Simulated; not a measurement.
# CH4BCl: interaction energy of a dimer with the counterpoise correction, by script

How strongly do two molecules of CH4BCl bind, and how much of that is basis error? A script is to give the interaction energy of a dimer with the counterpoise correction; the system is CH4BCl. SMILES: BCCl.

Computed with an electronic-structure code, driven from Python. Level of theory: r2SCAN+D4/def2-SVP.

## 1. The structure

Bond lengths: B1–C2 1.538 Å, C2–Cl3 1.768 Å, B1–H4 1.126 Å, B1–H5 1.237 Å, C2–H6 1.099 Å, C2–H7 1.101 Å. Angles: B1–C2–Cl3 110.4°, B1–C2–H6 107.9°, B1–C2–H7 111.5°, Cl3–C2–H6 109.3°, Cl3–C2–H7 108.6°, H6–C2–H7 109.2°, C2–B1–H4 122.2°, C2–B1–H5 121.4°, H4–B1–H5 116.4°.

The script holds or builds the structure itself.

## 2. Script

dimer.py reads:

```python
"""Interaction energy of two CH4BCl molecules, with the counterpoise correction."""

import dft as az

FIRST = [
    ("B", (-0.6663, -0.0443, -0.6049)),
    ("C", (0.4374, -0.139, 0.4624)),
    ("Cl", (1.2714, 1.4119, 0.6239)),
    ("H", (-1.3225, -0.9205, -0.8692)),
    ("H", (-0.9023, 1.0167, -1.195)),
    ("H", (1.1555, -0.9048, 0.1384)),
    ("H", (0.0265, -0.42, 1.4441)),
]
SECOND = [
    ("B", (3.4202, -2.3242, -2.2254)),
    ("C", (3.4499, -2.8385, -0.7759)),
    ("Cl", (3.7461, -4.5816, -0.7479)),
    ("H", (3.2449, -1.24, -2.4741)),
    ("H", (3.6245, -3.0814, -3.1818)),
    ("H", (2.4707, -2.6298, -0.3235)),
    ("H", (4.2347, -2.34, -0.1868)),
]

def energy(atoms, ghosts=()):
    molecule = az.Crystal.molecule()
    for symbol, xyz in atoms:
        molecule = molecule.atom(symbol, xyz)
    calc = (
        molecule.calculation()
        .basis(gaussian="def2-SVP")  # atom-centred Gaussian functions
        .functional("r2scan", dispersion="d4")
    )
    deck = calc.input()
    if ghosts:
        deck = deck.set(az.key.basis.gaussian.ghost_atoms, [{"symbol": s, "position_ang": list(xyz)} for s, xyz in ghosts])
    return az.Session.from_dict(deck).plan().execute().report["free_energy_ev"]


def main() -> None:
    # monomers in their own basis and in the basis of the dimer
    both = energy(FIRST + SECOND)
    alone = energy(FIRST) + energy(SECOND)
    ghosted = energy(FIRST, SECOND) + energy(SECOND, FIRST)
    print(f"dimer {both:.6f} eV")
    print(f"interaction, uncorrected   {96.485332 * (both - alone):8.3f} kJ/mol")
    print(f"interaction, counterpoise  {96.485332 * (both - ghosted):8.3f} kJ/mol")
    print(f"basis-set superposition    {96.485332 * (alone - ghosted):8.3f} kJ/mol")


if __name__ == "__main__":
    main()
```

## 3. The calls as engine input

The engine receives this input (first run):

```yaml
crystal:
  periodic: [false, false, false]
  atoms:
    - { symbol: B, position_ang: [-0.6663, -0.0443, -0.6049] }
    - { symbol: C, position_ang: [0.4374, -0.139, 0.4624] }
    - { symbol: Cl, position_ang: [1.2714, 1.4119, 0.6239] }
    - { symbol: H, position_ang: [-1.3225, -0.9205, -0.8692] }
    - { symbol: H, position_ang: [-0.9023, 1.0167, -1.195] }
    - { symbol: H, position_ang: [1.1555, -0.9048, 0.1384] }
    - { symbol: H, position_ang: [0.0265, -0.42, 1.4441] }
    - { symbol: B, position_ang: [3.4202, -2.3242, -2.2254] }
    - { symbol: C, position_ang: [3.4499, -2.8385, -0.7759] }
    - { symbol: Cl, position_ang: [3.7461, -4.5816, -0.7479] }
    - { symbol: H, position_ang: [3.2449, -1.24, -2.4741] }
    - { symbol: H, position_ang: [3.6245, -3.0814, -3.1818] }
    - { symbol: H, position_ang: [2.4707, -2.6298, -0.3235] }
    - { symbol: H, position_ang: [4.2347, -2.34, -0.1868] }
basis:
  gaussian:
    orbitals: def2-SVP
hamiltonian:
  xc: r2scan
  dispersion: d4
```

## 4. Running it

On the command line:

```sh
$ python dimer.py
```

Standard output:

```text
dimer -28585.703853 eV
interaction, uncorrected     -0.624 kJ/mol
interaction, counterpoise     0.805 kJ/mol
basis-set superposition       1.429 kJ/mol
```

Run time: 11 s. Hardware: 1 thread of AMD EPYC 9B45 (Zen 5), shared host; peak memory 0.25 GiB.

## 5. Inputs of later runs

The engine's inputs for some of the other runs:

Run 2, against run 1:

```diff
@@ -11,7 +10,0 @@
-    - { symbol: B, position_ang: [3.4202, -2.3242, -2.2254] }
-    - { symbol: C, position_ang: [3.4499, -2.8385, -0.7759] }
-    - { symbol: Cl, position_ang: [3.7461, -4.5816, -0.7479] }
-    - { symbol: H, position_ang: [3.2449, -1.24, -2.4741] }
-    - { symbol: H, position_ang: [3.6245, -3.0814, -3.1818] }
-    - { symbol: H, position_ang: [2.4707, -2.6298, -0.3235] }
-    - { symbol: H, position_ang: [4.2347, -2.34, -0.1868] }
```

Run 3, against run 1:

```diff
@@ -4,7 +3,0 @@
-    - { symbol: B, position_ang: [-0.6663, -0.0443, -0.6049] }
-    - { symbol: C, position_ang: [0.4374, -0.139, 0.4624] }
-    - { symbol: Cl, position_ang: [1.2714, 1.4119, 0.6239] }
-    - { symbol: H, position_ang: [-1.3225, -0.9205, -0.8692] }
-    - { symbol: H, position_ang: [-0.9023, 1.0167, -1.195] }
-    - { symbol: H, position_ang: [1.1555, -0.9048, 0.1384] }
-    - { symbol: H, position_ang: [0.0265, -0.42, 1.4441] }
```

Run 4, against run 1:

```diff
@@ -11,7 +10,0 @@
-    - { symbol: B, position_ang: [3.4202, -2.3242, -2.2254] }
-    - { symbol: C, position_ang: [3.4499, -2.8385, -0.7759] }
-    - { symbol: Cl, position_ang: [3.7461, -4.5816, -0.7479] }
-    - { symbol: H, position_ang: [3.2449, -1.24, -2.4741] }
-    - { symbol: H, position_ang: [3.6245, -3.0814, -3.1818] }
-    - { symbol: H, position_ang: [2.4707, -2.6298, -0.3235] }
-    - { symbol: H, position_ang: [4.2347, -2.34, -0.1868] }
@@ -20,0 +14,8 @@
+    ghost_atoms:
+      - { symbol: B, position_ang: [3.4202, -2.3242, -2.2254] }
+      - { symbol: C, position_ang: [3.4499, -2.8385, -0.7759] }
+      - { symbol: Cl, position_ang: [3.7461, -4.5816, -0.7479] }
+      - { symbol: H, position_ang: [3.2449, -1.24, -2.4741] }
+      - { symbol: H, position_ang: [3.6245, -3.0814, -3.1818] }
+      - { symbol: H, position_ang: [2.4707, -2.6298, -0.3235] }
+      - { symbol: H, position_ang: [4.2347, -2.34, -0.1868] }
```

## 6. The runs side by side

The 5 runs, in the order started:

```
run     system  ghost atoms  energy (eV)  SCF cycles  CPU time (s)
  1  C2H8B2Cl2      not set  -28585.7039          15             4
  2     CH4BCl      not set  -14292.8488          15          0.88
  3     CH4BCl      not set  -14292.8486          15           1.2
  4     CH4BCl  a list of 7  -14292.8556          15           2.4
  5     CH4BCl  a list of 7  -14292.8566          15           2.4
```

Totals carry meaning only in balanced differences at one level of theory.

## 7. What came out

| quantity | value |
| --- | --- |
| interaction energy, uncorrected | -0.624 kJ/mol |
| interaction energy, counterpoise | 0.805 kJ/mol |
| runs compared | 5 |

The counterpoise correction turns the binding into repulsion: what looked like attraction was the basis set's error. Uncorrected it is -0.624 kJ/mol, with the counterpoise correction 0.805 kJ/mol; the difference, 1.429 kJ/mol, is the superposition error. The sign changes with the correction, so this basis doesn't settle it. The dimer is a generated trial pose of unrelaxed monomers, not a minimum, so the figure is no binding energy, and the basis set is small.
